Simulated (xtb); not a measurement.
**GFN2-xTB run of C2H6ClNSi (SMILES CN(C)[Si]Cl)**

Aim: the vertical singlet–triplet gap of C2H6ClNSi at GFN2-xTB, from 2 runs. 

Program for the calculation: xtb 6.7.1.

16 further runs of the same task are left out: 16 set aside as unsound or not needed.

## Step 1: The structure to begin with

The species is C2H6ClNSi (11 atoms), meant as a singlet with charge 0. SMILES: `CN(C)[Si]Cl`. The shape is that of a PBE0-D4/def2-TZVP optimisation. This is one conformer, not always the lowest.

Bond lengths: C1–N2 1.451 Å, N2–C3 1.444 Å, N2–Si4 1.710 Å, Si4–Cl5 2.109 Å, C1–H6 1.096 Å, C1–H7 1.094 Å, C1–H8 1.096 Å, C3–H9 1.088 Å, C3–H10 1.096 Å, C3–H11 1.096 Å. Some angles: C1–N2–C3 112.7°, C1–N2–Si4 115.8°, C3–N2–Si4 131.5°, N2–Si4–Cl5 101.6°, N2–C1–H6 111.0°, N2–C1–H7 110.3°, N2–C1–H8 111.0°, N2–C3–H9 110.6°, N2–C3–H10 110.5°, N2–C3–H11 110.5°.

## Step 2: Energy and gradient at GFN2-xTB

geom.xyz reads:

```xyz
11

C     -0.22230     1.31440    -0.47970
N      0.02640    -0.10800    -0.33780
C      0.09300    -0.52690     1.04300
Si     0.18540    -0.98520    -1.79730
Cl     0.52110    -2.94140    -1.08310
H      0.57360     1.90060    -0.00660
H     -0.26550     1.58750    -1.53790
H     -1.17430     1.59420    -0.01450
H      0.28670    -1.59520     1.10920
H      0.89160     0.00990     1.56830
H     -0.85000    -0.30680     1.55700
```

Started as:

```sh
$ xtb --json --grad --gfn 2 -- geom.xyz > out.txt 2> xtb.err
```

The program printed, cut to the lines that bear on the results:

```text
* xtb version 6.7.1
[...]
          :  # basis functions                  38          :
[...]
          :  # electrons                        30          :
[...]
          :  Hamiltonian                  GFN2-xTB          :
[...]
          :  net charge                          0          :
          :  unpaired electrons                  0          :
[...]
   *** convergence criteria satisfied after 15 iterations ***
[...]
         ::                     SUMMARY                     ::
         :::::::::::::::::::::::::::::::::::::::::::::::::::::
         :: total energy             -16.568226154489 Eh    ::
         :: gradient norm              0.013610383666 Eh/a0 ::
         :: HOMO-LUMO gap              3.170363140162 eV    ::
         ::.................................................::
         :: SCC energy               -16.710417397913 Eh    ::
         :: -> isotropic ES            0.019007014850 Eh    ::
         :: -> anisotropic ES         -0.003742896567 Eh    ::
         :: -> anisotropic XC          0.002879472990 Eh    ::
         :: -> dispersion             -0.007692188195 Eh    ::
         :: repulsion energy           0.142191243424 Eh    ::
         :: add. restraining           0.000000000000 Eh    ::
         :: total charge              -0.000000000000 e     ::
         :::::::::::::::::::::::::::::::::::::::::::::::::::::
[...]
        15        2.0000           -0.3577063              -9.7337 (HOMO)
        16                         -0.2411976              -6.5633 (LUMO)
[...]
     #   Z          covCN         q      C6AA      α(0)
     1   6 C        3.778    -0.044    21.389     6.589
     2   7 N        2.636    -0.214    25.672     7.525
     3   6 C        3.707    -0.028    21.227     6.586
     4  14 Si       1.717     0.441   182.739    28.734
     5  17 Cl       0.800    -0.363   110.781    16.101
     6   1 H        0.924     0.033     2.541     2.493
     7   1 H        0.924     0.033     2.542     2.493
     8   1 H        0.924     0.033     2.541     2.493
     9   1 H        0.925     0.055     2.257     2.349
    10   1 H        0.924     0.027     2.628     2.535
    11   1 H        0.924     0.027     2.629     2.536
[...]
     #   Z sym  total        # sym  WBO       # sym  WBO       # sym  WBO
 ---------------------------------------------------------------------------
     1   6 C    3.984 --     2 N    1.035     7 H    0.991     8 H    0.977
                             6 H    0.977
     2   7 N    3.400 --     4 Si   1.285     1 C    1.035     3 C    1.020
     3   6 C    3.982 --     2 N    1.020     9 H    0.981    10 H    0.976
                            11 H    0.976
     4  14 Si   2.350 --     2 N    1.285     5 Cl   1.018
     5  17 Cl   1.074 --     4 Si   1.018
     6   1 H    0.999 --     1 C    0.977
     7   1 H    0.999 --     1 C    0.991
     8   1 H    0.999 --     1 C    0.977
     9   1 H    0.997 --     3 C    0.981
    10   1 H    0.999 --     3 C    0.976
    11   1 H    0.999 --     3 C    0.976
[...]
molecular dipole:
                 x           y           z       tot (Debye)
 q only:       -0.223       1.298      -0.456
   full:       -0.163       0.928       0.375       2.577
molecular quadrupole (traceless):
[...]
          | TOTAL ENERGY              -16.568226154489 Eh   |
          | GRADIENT NORM               0.013610383666 Eh/α |
          | HOMO-LUMO GAP               3.170363140162 eV   |
           -------------------------------------------------
[...]
```

Standard error:

```text
normal termination of xtb
```

Run time: 0.029 s. Hardware: 1 thread of Intel Xeon Platinum 8488C (Sapphire Rapids), shared host.

## Step 3: The triplet at the same level

coord reads:

```
$coord
     -0.420086117504      2.483856018208     -0.906501621983  c
      0.049888769690     -0.204090421460     -0.638349484899  n
      0.175744529590     -0.995696695065      1.970984347985  c
      0.350355223506     -1.861758177981     -3.396404763790  si
      0.984736283542     -5.558440422974     -2.046762365582  cl
      1.083946905085      3.591613472464     -0.012472192423  h
     -0.501722286088      2.999940222843     -2.906209807062  h
     -2.219105388148      3.012601387878     -0.027401028807  h
      0.541784479930     -3.014491114003      2.096084217435  h
      1.684879812716      0.018708288634      2.963657481251  h
     -1.606267205932     -0.579767975035      2.942303576042  h
$end
```

Started as:

```sh
$ xtb --gfn 2 --uhf 2 --grad -- coord > run.log
```

The program printed, cut to the lines that bear on the results:

```text
* xtb version 6.7.1
[...]
          :  # basis functions                  38          :
[...]
          :  # electrons                        30          :
[...]
          :  Hamiltonian                  GFN2-xTB          :
[...]
          :  net charge                          0          :
          :  unpaired electrons                  2          :
[...]
   *** convergence criteria satisfied after 15 iterations ***
[...]
         ::                     SUMMARY                     ::
         :::::::::::::::::::::::::::::::::::::::::::::::::::::
         :: total energy             -16.455673169642 Eh    ::
         :: gradient norm              0.041347039733 Eh/a0 ::
         :: HOMO-LUMO gap              1.912774077554 eV    ::
         ::.................................................::
         :: SCC energy               -16.597864413062 Eh    ::
         :: -> isotropic ES            0.014630802490 Eh    ::
         :: -> anisotropic ES         -0.001229234761 Eh    ::
         :: -> anisotropic XC          0.002217172947 Eh    ::
         :: -> dispersion             -0.007697533736 Eh    ::
         :: repulsion energy           0.142191243420 Eh    ::
         :: add. restraining           0.000000000000 Eh    ::
         :: total charge               0.000000000000 e     ::
         :::::::::::::::::::::::::::::::::::::::::::::::::::::
[...]
        16        1.0000           -0.2442795              -6.6472 (HOMO)
        17                         -0.1739864              -4.7344 (LUMO)
[...]
molecular dipole:
                 x           y           z       tot (Debye)
 q only:       -0.173       1.009      -0.267
   full:       -0.168       0.957       0.245       2.548
molecular quadrupole (traceless):
[...]
          | TOTAL ENERGY              -16.455673169642 Eh   |
          | GRADIENT NORM               0.041347039733 Eh/α |
          | HOMO-LUMO GAP               1.912774077554 eV   |
           -------------------------------------------------
[...]
```

Standard error:

```text
normal termination of xtb
```

Wall time 0.033 s (1 thread of Intel Xeon Platinum 8488C (Sapphire Rapids), shared host).

## Step 4: What came out

Level: GFN2-xTB.

| quantity | value |
| --- | --- |
| singlet: total energy | -16.56823 Eh |
| singlet: dipole moment | 2.58 D |
| singlet: HOMO energy | -9.73 eV |
| singlet: LUMO energy | -6.56 eV |
| singlet: HOMO–LUMO gap | 3.17 eV |
| singlet: dispersion energy | -20.20 kJ/mol |
| singlet: largest force on an atom | 0.442 eV/Å |
| singlet: mean polarisability (D4 model) | 80.4 bohr³ |
| triplet: total energy | -16.45567 Eh |
| triplet: dipole moment | 2.55 D |
| triplet: HOMO energy (partly filled) | -6.65 eV |
| triplet: LUMO energy | -4.73 eV |
| triplet: dispersion energy | -20.21 kJ/mol |
| triplet: largest force on an atom | 1.627 eV/Å |
| triplet: mean polarisability (D4 model) | 80.6 bohr³ |
| vertical energy of the triplet above the singlet | 3.063 eV |

In words: The method runs without spin polarisation, so open shells lack the exchange term that lowers high spin: such gaps come out too high and can have the wrong sign. The largest force (singlet) is 0.44 eV/Å: the shape isn't a stationary point for this species at this level. At this shape the triplet lies 3.06 eV (71 kcal/mol) above the singlet.
